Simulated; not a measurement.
# In2Ge: one candidate structure, part 2 of 2

Where does In2Ge go from the start given, CaC2 type (I4/mmm, No. 139)?

DFT PBE, scalar-relativistic, plane waves, PAW.

### 4 The relaxation

Contents of input.yaml:

```yaml
crystal:
  lattice:
    - [-1.9470269543, 1.9470269543, 4.8810219558]
    - [1.9470269543, -1.9470269543, 4.8810219558]
    - [1.9470269543, 1.9470269543, -4.8810219558]
  atoms:
    - { symbol: In, position: [0.6599217977, 0.6599217977, 0.0] }
    - { symbol: In, position: [0.3400782023, 0.3400782023, 0.0] }
    - { symbol: Ge, position: [0.0, 0.0, 0.0] }
basis:
  ecutwfc: 420
kpoints:
  mp_grid: { grid: [16, 16, 16] }
hamiltonian:
  xc: pbe
scf:
  occupations: { method: gaussian, width: 0.1 }
output:
  forces: true
  stress: true
  eigenvalues: true
relax:
  adjacent_minimum: "off"
  f_tol: 0.01
  max_steps: 80
  cell: { stress_tol: 0.05 }
```

Run with:

```sh
dft run input.yaml --threads 1 --pin off --max-ram 2560MiB --backend cpu --events-out ev --progress --plain --runs-dir out
```

Log:

```text
Warning: RAYON_NUM_THREADS=1 ignored (pool sized by the plan → 1); use --threads N
basis.fft_grid_basis auto: the FFT boxes are laid along the combinations [[1, 0, 1], [0, 1, 1], [0, 0, 1]] of the cell's own vectors, 3.894, 3.894 and 5.604 Å long. The dense box has 27×27×40 points. Along the cell's own vectors, as sized, it would have 40×40×40, 2.19 times as many. Of the 16 symmetry operations that the crystal satisfies within crystal.symmetry.tolerance (time reversal apart; of a slab, those that keep its plane) the dense box along the cell's own vectors carries 16, and the one as laid loses 12 of those. basis.fft_grid_basis: typed keeps the cell's own vectors: state it where this run's energies or levels are differenced outside the engine with another run's, or held beside a run that keeps those vectors.
Engine: dft, aarch64-unknown-linux-gnu
Pseudopotentials: kind: paw
Pseudopotential: In, paw, valence charge 13, recommended cutoff 420 eV (normal), In.paw
Pseudopotential: Ge, paw, valence charge 14, recommended cutoff 420 eV (normal), Ge.paw
Functional definition: PBE
  parameter kappa = 0.804
  parameter beta = 0.06672455060314922
  exchange = pbe_x(kappa = kappa, mu = beta*pi^2/3)
  correlation = pbe_c(beta = beta)
Crystal: 3 atoms, lattice volume = 74.014 Å³
Basis set: ecut = 420 eV, 1461 PW (Γ), FFT grids on a1+a3, a2+a3, a3, exchange–correlation on 54×54×80 points (8 copies of the dense FFT grid, shifted against one another)
Bands: 24, of which v1, the nominal top of the filled ones, is band 20 counted from 1 (19 counted from 0)
Symmetry: 16 space group operations
Space group: I4/mmm (ITA 139), of the structure as read, at distance tolerance 4.2e-5 Å
k-points: 349 of 4096
Non-local potential: In, projectors of the file, l = 0: 2, l = 1: 2, l = 2: 2, l = 3: 2
Non-local potential: Ge, projectors of the file, l = 0: 2, l = 1: 2, l = 2: 3, l = 3: 1
PAW form: soft (Blöchl's): semilocal exchange-correlation on the pseudo side does not see the compensation charge
PAW one-centre angular grid: In, 590 points (default); XC on 64 Gauss nodes
PAW one-centre angular grid: Ge, 590 points (default); XC on 64 Gauss nodes
Initial density: superposition of atomic densities (neutral atoms: chi_scale 0, normalization atom), corrected by the library's trained network
Initial wavefunctions: pseudopotential atomic-orbital guess
Functional: x = pbe(κ = 0.804, μ = 0.2195149727645171), c = pbe(β = 0.06672455060314922)
SCF iter   1: F=—  HF=-15490.218972 eV  |F-HF|=—  |Δ(HF+E_count)|=         —  Δρ=1.08e-3  dr2=9.80e-4  ethr=1.77e-3  ⟨swp⟩=6.0  Hψ=36297  notcnv=0
preconditioner: auto → Kerker (q_TF=auto, 2.462 Å⁻¹)  [metal: Δε(μ)=0.019 eV  Ē_g=17.032 eV  σ=0.100 eV  W_gap=0.11  n_scr=14 (ndim 8)  ℏωp=27.3 eV  f_vac=0.000  D(μ)=1.64/eV (n_scr^D=10)]
SCF iter   2: F=—  HF=-15490.216774 eV  |F-HF|=—  |Δ(HF+E_count)|=   2.20e-3  Δρ=6.07e-4  dr2=3.59e-4  ethr=2.45e-6  ⟨swp⟩=2.0  Hψ=16969  notcnv=0
SCF iter   3: F=—  HF=-15490.216706 eV  |F-HF|=—  |Δ(HF+E_count)|=   6.87e-5  Δρ=2.98e-4  dr2=8.73e-5  ethr=8.99e-7  ⟨swp⟩=2.5  Hψ=15213  notcnv=0
SCF iter   4: F=—  HF=-15490.216679 eV  |F-HF|=—  |Δ(HF+E_count)|=   2.66e-5  Δρ=1.49e-4  dr2=8.75e-6  ethr=2.18e-7  ⟨swp⟩=2.3  Hψ=11288  notcnv=0
SCF iter   5: F=—  HF=-15490.216673 eV  |F-HF|=—  |Δ(HF+E_count)|=   6.43e-6  Δρ=4.38e-5  dr2=1.09e-6  ethr=2.19e-8  ⟨swp⟩=2.0  Hψ=13673  notcnv=0
SCF iter   6: F=—  HF=-15490.216672 eV  |F-HF|=—  |Δ(HF+E_count)|=   2.54e-7  Δρ=1.94e-5  dr2=2.02e-7  ethr=2.73e-9  ⟨swp⟩=2.0  Hψ=15278  notcnv=0
SCF iter   7: F=-15490.216672 eV  HF=-15490.216672 eV  |F-HF|=4.23e-8  |Δ(HF+E_count)|=   1.19e-7  Δρ=7.65e-6  dr2=2.84e-8  ethr=2.50e-10  ⟨swp⟩=4.6  Hψ=28218  notcnv=0
SCF 1 converged in 7 iterations: F = -15490.216672 eV  dr2 = 2.84e-8
relax step   1: F+E_penalty+E_count = -15490.21667211 eV  Δ(F+E_penalty+E_count) = +0.000e0 eV  max|allowed force component| = 2.769e-2 eV/Å  Δτ_max = 0.0000 Å  P = -0.126 GPa  Ω = 74.014 Å³  (7 SCF iters, dr2 threshold 1.00e-7 eV, accepted)
Crystal: 3 atoms, lattice volume = 73.730 Å³
Initial density: handed on by an earlier stage of this run
Initial wavefunctions: those handed on with the density
iter 1 solved again at ethr=4.26e-7 eV; its pass at ethr=3.10e-3 eV (dr2=1.70e-4 eV) is discarded
SCF iter   1: F=—  HF=-15490.219188 eV  |F-HF|=—  |Δ(HF+E_count)|=         —  Δρ=3.47e-4  dr2=1.55e-4  ethr=4.26e-7  ⟨swp⟩=2.3  Hψ=48806  notcnv=0
preconditioner: auto → Kerker (q_TF=auto, 2.464 Å⁻¹)  [metal: Δε(μ)=0.010 eV  Ē_g=17.049 eV  σ=0.100 eV  W_gap=0.05  n_scr=14 (ndim 8)  ℏωp=27.4 eV  f_vac=0.000  D(μ)=1.58/eV (n_scr^D=10)]
SCF iter   2: F=—  HF=-15490.219149 eV  |F-HF|=—  |Δ(HF+E_count)|=   3.83e-5  Δρ=1.90e-4  dr2=5.63e-5  ethr=3.87e-7  ⟨swp⟩=1.0  Hψ=8395  notcnv=0
SCF iter   3: F=—  HF=-15490.219141 eV  |F-HF|=—  |Δ(HF+E_count)|=   8.85e-6  Δρ=5.33e-5  dr2=3.41e-6  ethr=1.41e-7  ⟨swp⟩=2.9  Hψ=14373  notcnv=0
SCF iter   4: F=—  HF=-15490.219140 eV  |F-HF|=—  |Δ(HF+E_count)|=   4.20e-7  Δρ=2.36e-5  dr2=4.66e-7  ethr=8.51e-9  ⟨swp⟩=2.0  Hψ=15331  notcnv=0
SCF iter   5: F=-15490.219140 eV  HF=-15490.219140 eV  |F-HF|=5.57e-9  |Δ(HF+E_count)|=   3.10e-7  Δρ=7.44e-6  dr2=5.64e-8  ethr=7.50e-10  ⟨swp⟩=5.0  Hψ=31752  notcnv=0
SCF 2 converged in 5 iterations: F = -15490.219140 eV  dr2 = 5.64e-8
relax step   2: F+E_penalty+E_count = -15490.21913977 eV  Δ(F+E_penalty+E_count) = -2.468e-3 eV  max|allowed force component| = 2.476e-2 eV/Å  Δτ_max = 0.0051 Å  P = +0.003 GPa  Ω = 73.730 Å³  energy of the carried Pulay correction = +7.099e-5 eV  (5 SCF iters, dr2 threshold 3.00e-7 eV, accepted)
Crystal: 3 atoms, lattice volume = 73.027 Å³
Basis set: ecut = 420 eV, 1389 PW (Γ), FFT grids on a1+a3, a2+a3, a3, exchange–correlation on 54×54×80 points (8 copies of the dense FFT grid, shifted against one another)
iter 1 solved again at ethr=1.34e-6 eV; its pass at ethr=3.10e-3 eV (dr2=5.37e-4 eV) is discarded
SCF iter   1: F=—  HF=-15490.223028 eV  |F-HF|=—  |Δ(HF+E_count)|=         —  Δρ=9.32e-4  dr2=5.48e-4  ethr=1.34e-6  ⟨swp⟩=2.0  Hψ=52886  notcnv=0
preconditioner: auto → Kerker (q_TF=auto, 2.468 Å⁻¹)  [metal: Δε(μ)=0.007 eV  Ē_g=17.088 eV  σ=0.100 eV  W_gap=0.04  n_scr=14 (ndim 8)  ℏωp=27.5 eV  f_vac=0.000  D(μ)=1.45/eV (n_scr^D=10)]
SCF iter   2: F=—  HF=-15490.223037 eV  |F-HF|=—  |Δ(HF+E_count)|=   9.74e-6  Δρ=6.02e-4  dr2=2.66e-4  ethr=1.34e-6  ⟨swp⟩=1.0  Hψ=8376  notcnv=0
SCF iter   3: F=—  HF=-15490.223025 eV  |F-HF|=—  |Δ(HF+E_count)|=   1.27e-5  Δρ=1.00e-4  dr2=5.78e-6  ethr=6.64e-7  ⟨swp⟩=2.0  Hψ=9788  notcnv=0
SCF iter   4: F=—  HF=-15490.223023 eV  |F-HF|=—  |Δ(HF+E_count)|=   1.92e-6  Δρ=5.69e-5  dr2=1.79e-6  ethr=1.44e-8  ⟨swp⟩=2.0  Hψ=15233  notcnv=0
SCF iter   5: F=-15490.223023 eV  HF=-15490.223023 eV  |F-HF|=3.53e-8  |Δ(HF+E_count)|=   1.52e-7  Δρ=2.02e-5  dr2=2.84e-7  ethr=7.50e-10  ⟨swp⟩=3.5  Hψ=33091  notcnv=0
SCF 3 converged in 5 iterations: F = -15490.223023 eV  dr2 = 2.84e-7
relax step   3: F+E_penalty+E_count = -15490.22302264 eV  Δ(F+E_penalty+E_count) = -3.883e-3 eV  max|allowed force component| = 2.824e-2 eV/Å  Δτ_max = 0.0151 Å  P = +0.405 GPa  Ω = 73.027 Å³  energy of the carried Pulay correction = +2.478e-4 eV  (5 SCF iters, dr2 threshold 3.00e-7 eV, accepted)
Crystal: 3 atoms, lattice volume = 73.949 Å³
iter 1 solved again at ethr=1.15e-7 eV; its pass at ethr=3.10e-3 eV (dr2=4.62e-5 eV) is discarded
SCF iter   1: F=—  HF=-15490.223542 eV  |F-HF|=—  |Δ(HF+E_count)|=         —  Δρ=2.43e-4  dr2=5.35e-5  ethr=1.15e-7  ⟨swp⟩=3.0  Hψ=51603  notcnv=0
preconditioner: auto → Kerker (q_TF=auto, 2.463 Å⁻¹)  [metal: Δε(μ)=0.008 eV  Ē_g=17.057 eV  σ=0.100 eV  W_gap=0.05  n_scr=14 (ndim 8)  ℏωp=27.3 eV  f_vac=0.000  D(μ)=1.47/eV (n_scr^D=10)]
SCF iter   2: F=—  HF=-15490.223509 eV  |F-HF|=—  |Δ(HF+E_count)|=   3.22e-5  Δρ=1.62e-4  dr2=2.12e-5  ethr=1.15e-7  ⟨swp⟩=2.0  Hψ=13718  notcnv=0
SCF iter   3: F=—  HF=-15490.223507 eV  |F-HF|=—  |Δ(HF+E_count)|=   2.96e-6  Δρ=3.58e-5  dr2=1.08e-6  ethr=5.29e-8  ⟨swp⟩=3.0  Hψ=15485  notcnv=0
SCF iter   4: F=-15490.223506 eV  HF=-15490.223506 eV  |F-HF|=5.71e-8  |Δ(HF+E_count)|=   5.02e-7  Δρ=1.24e-5  dr2=1.03e-7  ethr=7.50e-10  ⟨swp⟩=5.2  Hψ=37485  notcnv=0
SCF 4 converged in 4 iterations: F = -15490.223506 eV  dr2 = 1.03e-7
relax step   4: F+E_penalty+E_count = -15490.22350596 eV  Δ(F+E_penalty+E_count) = -4.833e-4 eV  max|allowed force component| = 3.402e-2 eV/Å  Δτ_max = 0.0001 Å  P = -0.159 GPa  Ω = 73.949 Å³  energy of the carried Pulay correction = +1.622e-5 eV  (4 SCF iters, dr2 threshold 3.00e-7 eV, accepted)
Crystal: 3 atoms, lattice volume = 73.708 Å³
iter 1 solved again at ethr=1.52e-7 eV; its pass at ethr=3.10e-3 eV (dr2=6.07e-5 eV) is discarded
SCF iter   1: F=—  HF=-15490.223936 eV  |F-HF|=—  |Δ(HF+E_count)|=         —  Δρ=2.22e-4  dr2=6.10e-5  ethr=1.52e-7  ⟨swp⟩=2.6  Hψ=43493  notcnv=0
preconditioner: auto → Kerker (q_TF=auto, 2.464 Å⁻¹)  [metal: Δε(μ)=0.007 eV  Ē_g=17.061 eV  σ=0.100 eV  W_gap=0.04  n_scr=14 (ndim 8)  ℏωp=27.4 eV  f_vac=0.000  D(μ)=1.47/eV (n_scr^D=10)]
SCF iter   2: F=—  HF=-15490.223901 eV  |F-HF|=—  |Δ(HF+E_count)|=   3.42e-5  Δρ=1.14e-4  dr2=2.11e-5  ethr=1.52e-7  ⟨swp⟩=1.2  Hψ=9006  notcnv=0
SCF iter   3: F=—  HF=-15490.223897 eV  |F-HF|=—  |Δ(HF+E_count)|=   4.28e-6  Δρ=2.37e-5  dr2=1.27e-6  ethr=5.27e-8  ⟨swp⟩=2.0  Hψ=9419  notcnv=0
SCF iter   4: F=-15490.223897 eV  HF=-15490.223897 eV  |F-HF|=5.32e-8  |Δ(HF+E_count)|=   2.57e-7  Δρ=7.99e-6  dr2=6.82e-8  ethr=3.02e-10  ⟨swp⟩=3.9  Hψ=38895  notcnv=0
SCF 5 converged in 4 iterations: F = -15490.223897 eV  dr2 = 6.82e-8
relax step   5: F+E_penalty+E_count = -15490.22389689 eV  Δ(F+E_penalty+E_count) = -3.909e-4 eV  max|allowed force component| = 7.349e-3 eV/Å  Δτ_max = 0.0043 Å  P = -0.003 GPa  Ω = 73.708 Å³  energy of the carried Pulay correction = +7.656e-5 eV  (4 SCF iters, dr2 threshold 1.21e-7 eV, accepted)
Initial wavefunctions: pseudopotential atomic-orbital guess (no wavefunctions were taken with the density)
iter 1 solved again at ethr=1.82e-7 eV; its pass at ethr=3.10e-3 eV (dr2=7.28e-5 eV) is discarded
SCF iter   1: F=—  HF=-15490.222741 eV  |F-HF|=—  |Δ(HF+E_count)|=         —  Δρ=5.05e-4  dr2=4.29e-6  ethr=1.82e-7  ⟨swp⟩=2.5  Hψ=55234  notcnv=0
preconditioner: auto → Kerker (q_TF=auto, 2.464 Å⁻¹)  [metal: Δε(μ)=0.006 eV  Ē_g=17.062 eV  σ=0.100 eV  W_gap=0.03  n_scr=14 (ndim 8)  ℏωp=27.4 eV  f_vac=0.000  D(μ)=1.47/eV (n_scr^D=10)]
SCF iter   2: F=—  HF=-15490.223527 eV  |F-HF|=—  |Δ(HF+E_count)|=   7.86e-4  Δρ=2.56e-4  dr2=1.13e-6  ethr=1.07e-8  ⟨swp⟩=2.3  Hψ=11910  notcnv=0
SCF iter   3: F=—  HF=-15490.223812 eV  |F-HF|=—  |Δ(HF+E_count)|=   2.85e-4  Δρ=9.20e-6  dr2=1.84e-8  ethr=2.82e-9  ⟨swp⟩=2.5  Hψ=13274  notcnv=0
SCF iter   4: F=—  HF=-15490.223812 eV  |F-HF|=—  |Δ(HF+E_count)|=   2.05e-7  Δρ=2.26e-6  dr2=4.84e-9  ethr=4.60e-11  ⟨swp⟩=2.0  Hψ=15340  notcnv=0
SCF iter   5: F=—  HF=-15490.223812 eV  |F-HF|=—  |Δ(HF+E_count)|=   4.12e-9  Δρ=9.79e-7  dr2=7.84e-10  ethr=1.21e-11  ⟨swp⟩=2.1  Hψ=13473  notcnv=0
SCF iter   6: F=—  HF=-15490.223812 eV  |F-HF|=—  |Δ(HF+E_count)|=  8.73e-11  Δρ=3.45e-7  dr2=1.15e-10  ethr=1.96e-12  ⟨swp⟩=2.4  Hψ=15469  notcnv=0
SCF iter   7: F=-15490.223812 eV  HF=-15490.223812 eV  |F-HF|=3.64e-12  |Δ(HF+E_count)|=  2.91e-11  Δρ=5.48e-8  dr2=1.95e-12  ethr=1.00e-12  ⟨swp⟩=6.0  Hψ=37106  notcnv=0
SCF 6 converged in 7 iterations: F = -15490.223812 eV  dr2 = 1.95e-12
relax step   6: F+E_penalty+E_count = -15490.22381203 eV  Δ(F+E_penalty+E_count) = +8.486e-5 eV  max|allowed force component| = 7.348e-3 eV/Å  Δτ_max = 0.0000 Å  P = -0.004 GPa  Ω = 73.708 Å³  stress off target by 1.79e-2 GPa  SCF on the basis re-selected at this cell (its energy is not comparable with the rows above)  (7 SCF iters)
basis re-selected at this cell: Δ(F+E_penalty+E_count) = +8.486e-5 eV, ΔP = -0.000 GPa vs the last step (what re-selecting the basis moved, of the pressure what is left beyond the Pulay correction that the steps carried, after the strain that the cell walked since its last selection, with what the two solves' SCF thresholds leave and, on support functions, any second-order correction that the steps lacked; it is no measure of the basis error at this ecutwfc). This SCF's stress stands 1.79e-2 GPa from its target on what of the cell is left free (relax.cell.stress_tol is 5.00e-2 GPa) and its largest allowed force component is 7.35e-3 eV/Å (relax.f_tol is 1.00e-2 eV/Å): within both
SCF converged after 7 iterations
Free energy (F): -15490.223812 eV
Harris-Foulkes:  -15490.223812 eV  (|F-HF|=3.64e-12)
Internal energy: -15490.216445 eV  (E = F + TS)
E sigma→0 (E₀):  -15490.220128 eV
Entropy (-TS):   -0.007367 eV (-2.456 meV/atom)
Fermi energy:    9.960302 eV
--- Per-component energies (eV) ---
  E_band       = -181.445811
  E_kinetic    = 591.734515
  E_local      = -4432.276192  (includes V_loc(G=0)·N_el)
  E_nonlocal   = 1146.973653
  E_hartree    = 1839.804907
  E_xc         = -506.755028
  E_vxc        = -263.368260  (∫ρ·V_xc dr)
  E_paw        = -10320.560957  (= ΣΔE_a)
  E_vpaw       = -904.119657  (= ΣTr[D̂ρ^β])
  E_aug_tail   = 0.000357  (compensation charges beyond the density's cutoff)
  E_ewald      = -3809.137700
  E_smearing   = -0.007367  (= −TS)
  E_closure    = 0.000000  (closes the sum)
  Σ components = -15490.223812   (vs F -15490.223812, Δ=0.00e0)
--- Forces (eV/Å), atoms counted from 1 ---
  atom   1  In     0.00000000    -0.00000000    -0.00734767
  atom   2  In    -0.00000000    -0.00000000     0.00734767
  atom   3  Ge    -0.00000000     0.00000000    -0.00000000
  max |Σ_I F_I| component: 2.78e-17 eV/Å
--- Stress (GPa, compression-positive) ---
        0.003646       0.000000       0.000000
        0.000000       0.003646       0.000000
        0.000000      -0.000000      -0.017929
  P = ⅓ Tr σ = -0.0035 GPa (-0.035 kbar)
--- Band table (eV; the first three rows and the last of 349) ---
  k-point 0: bands = ["-14.7338", "-14.7317", "-14.7317", "-14.7284", "-14.7263", "-4.6650", "-4.5929", "-4.5758", "-4.5594", "-4.5594", "-4.5540", "-4.5001", "-4.4686", "-4.4686", "-4.3841", "-0.6960", "5.1314", "6.3117", "10.4874", "10.5944", "10.5944", "12.0726", "12.5423", "12.5423"]
  k-point 1: bands = ["-14.7336", "-14.7318", "-14.7318", "-14.7279", "-14.7265", "-4.6588", "-4.6049", "-4.5767", "-4.5671", "-4.5592", "-4.5411", "-4.5054", "-4.4673", "-4.4614", "-4.3825", "-0.6166", "5.1781", "6.3921", "9.4270", "10.3353", "11.0113", "11.8319", "12.1688", "13.7554"]
  k-point 2: bands = ["-14.7330", "-14.7321", "-14.7321", "-14.7271", "-14.7266", "-4.6429", "-4.6377", "-4.5762", "-4.5700", "-4.5569", "-4.5246", "-4.5134", "-4.4683", "-4.4480", "-4.3772", "-0.3787", "5.2835", "6.6330", "8.5742", "9.7461", "9.9189", "11.3922", "13.2037", "15.2634"]
  k-point 348: bands = ["-14.7338", "-14.7317", "-14.7317", "-14.7284", "-14.7263", "-4.7471", "-4.6803", "-4.6438", "-4.6438", "-4.5840", "-4.4847", "-4.3933", "-4.3748", "-4.3748", "-4.3638", "0.1160", "1.9660", "8.7299", "9.6372", "9.6372", "12.1241", "14.3649", "15.7630", "15.7630"]
--- Relaxed structure (5 steps of the walk, 5 accepted, 1 SCFs on fresh bases) ---
  F+E_penalty+E_count = -15490.22381203 eV   max|allowed force component| = 7.348e-3 eV/Å   (the final SCF, on the basis selected at the relaxed cell)
  cell:  # Å, volume = 73.7078 Å³
    - [-1.9100527949478123, 1.9100527949478123, 5.050829139563123]
    - [1.9100527949478123, -1.9100527949478123, 5.050829139563123]
    - [1.9100527949478123, 1.9100527949478123, -5.050829139563123]
  atoms:
    - { symbol: In, position: [0.6584418403373694, 0.6584418403373694, -1.2348893024555653e-34] }
    - { symbol: In, position: [0.3415581596626306, 0.3415581596626306, -1.010460636560948e-34] }
    - { symbol: Ge, position: [2.55662960047297e-35, 1.2570632191746194e-34, 1.5127261792219163e-34] }
```

Run time: 3.7 min. Hardware: 1 thread of Arm Neoverse V1, shared host; peak memory 0.73 GiB.

Step by step:

| step | E - E(step 1) (eV/cell) | largest force component (eV/Å) | pressure (GPa) | volume (Å³) |
| --- | --- | --- | --- | --- |
| 1 | 0.0000 | 0.0277 | -0.13 | 74.01 |
| 2 | -0.0025 | 0.0248 | 0.00 | 73.73 |
| 3 | -0.0064 | 0.0282 | 0.40 | 73.03 |
| 4 | -0.0068 | 0.0340 | -0.16 | 73.95 |
| 5 | -0.0072 | 0.0073 | 0.00 | 73.71 |
| 6 | -0.0071 | 0.0073 | 0.00 | 73.71 |

Step 1 is the start. Step 6 repeats the geometry before it on a plane-wave basis chosen anew for that cell, so its energy need not be comparable with the rows above.

Lengths and angles in the start's conventional setting:

|  | before | after | change |
| --- | --- | --- | --- |
| a (Å) | 3.894 | 3.820 | -1.9 % |
| b (Å) | 3.894 | 3.820 | -1.9 % |
| c (Å) | 9.762 | 10.102 | +3.5 % |
| volume (Å³/atom) | 24.67 | 24.57 | -0.4 % |
| shortest distance (Å) | 3.122 | 3.140 | +0.6 % |
| space group (0.01 Å) | I4/mmm | I4/mmm | same |

The run keeps the 16 symmetry operations of the start, so it could not have lowered the symmetry.

### 5 Variant: xc revpbe, eigensolver.kind davidson, n_extra_bands 32, ecutwfc left out

Contents of input.yaml:

```yaml
crystal:
  lattice:
    - [-1.9100527949, 1.9100527949, 5.0508291396]
    - [1.9100527949, -1.9100527949, 5.0508291396]
    - [1.9100527949, 1.9100527949, -5.0508291396]
  atoms:
    - { symbol: In, position: [0.6584418403, 0.6584418403, 0.0] }
    - { symbol: In, position: [0.3415581597, 0.3415581597, 0.0] }
    - { symbol: Ge, position: [0.0, 0.0, 0.0] }
kpoints:
  mp_grid: { grid: [16, 16, 16] }
hamiltonian:
  xc: revpbe
scf:
  occupations: { method: gaussian, width: 0.1 }
  eigensolver: { kind: davidson }
  n_extra_bands: 32
output:
  forces: true
  eigenvalues: true
  stress: true
```

Run with:

```sh
dft run input.yaml --threads 1 --pin off --max-ram 2560MiB --backend cpu --events-out ev --progress --plain --runs-dir out
```

Log (excerpt; [...] marks lines left out):

```text
Warning: RAYON_NUM_THREADS=1 ignored (pool sized by the plan → 1); use --threads N
[...]
scf.n_extra_bands = 32 over 20 filled bands (N_el = 40.0): the run solves 52 bands
[...]
[... 3 set-up lines as earlier in the session ...]
Functional definition: revPBE
[...]
Crystal: 3 atoms, lattice volume = 73.708 Å³
[...]
Fermi energy:    10.057003 eV
[...]
--- Forces (eV/Å), atoms counted from 1 ---
  atom   1  In    -0.00000000    -0.00000000    -0.00385367
  atom   2  In    -0.00000000     0.00000000     0.00385367
  atom   3  Ge    -0.00000000     0.00000000    -0.00000000
[...]
--- Stress (GPa, compression-positive) ---
        1.147110       0.000000       0.000000
        0.000000       1.147110       0.000000
        0.000000       0.000000       1.188341
  P = ⅓ Tr σ = 1.1609 GPa (11.609 kbar)
--- Band table (eV; the first three rows and the last of 349) ---
[...]
```

It took 92 s on 1 thread of Arm Neoverse V1, shared host; peak memory 0.85 GiB.

| run | ending | energy change | pressure (GPa) | gap (eV) | force (eV/Å) | cycles | time |
| --- | --- | --- | --- | --- | --- | --- | --- |
| step 4 | converged | - | 0.0 | 0.00 | 0.01 | - | 3.7 min |
| variant | converged | not comparable | 1.2 | 0.00 | 0.00 | 7 | 92 s |

Total energies don't compare across a change of functional; the pressure goes from 0.0 to 1.2 GPa. At this fixed cell a higher pressure means that this functional prefers a larger volume than the reference.

### 6 Results

What follows sums up all 2 parts. Changes of volume or cell count from the first structure of part 1.

Formation energies count from the elements, computed with the same settings in runs not shown here.

| quantity | value |
| --- | --- |
| cell (conventional) | a = 3.820 Å, b = 3.820 Å, c = 10.102 Å, α = 90.00°, β = 90.00°, γ = 90.00° |
| space group | I4/mmm (No. 139) |
| volume | 24.57 Å³/atom |
| gap on the mesh | none (metal) |
| formation energy from the elements | +0.150 eV/atom |

The space group stayed I4/mmm, and from the first guess the volume went from 23.23 to 24.57 Å³/atom. The formation energy of +0.15 eV/atom is positive, so the elements lie lower than this structure; another structure of the compound can lie lower. Where forces pass 15 eV/Å atoms stand far too close, the PAW spheres overlap strongly and those numbers are rough.
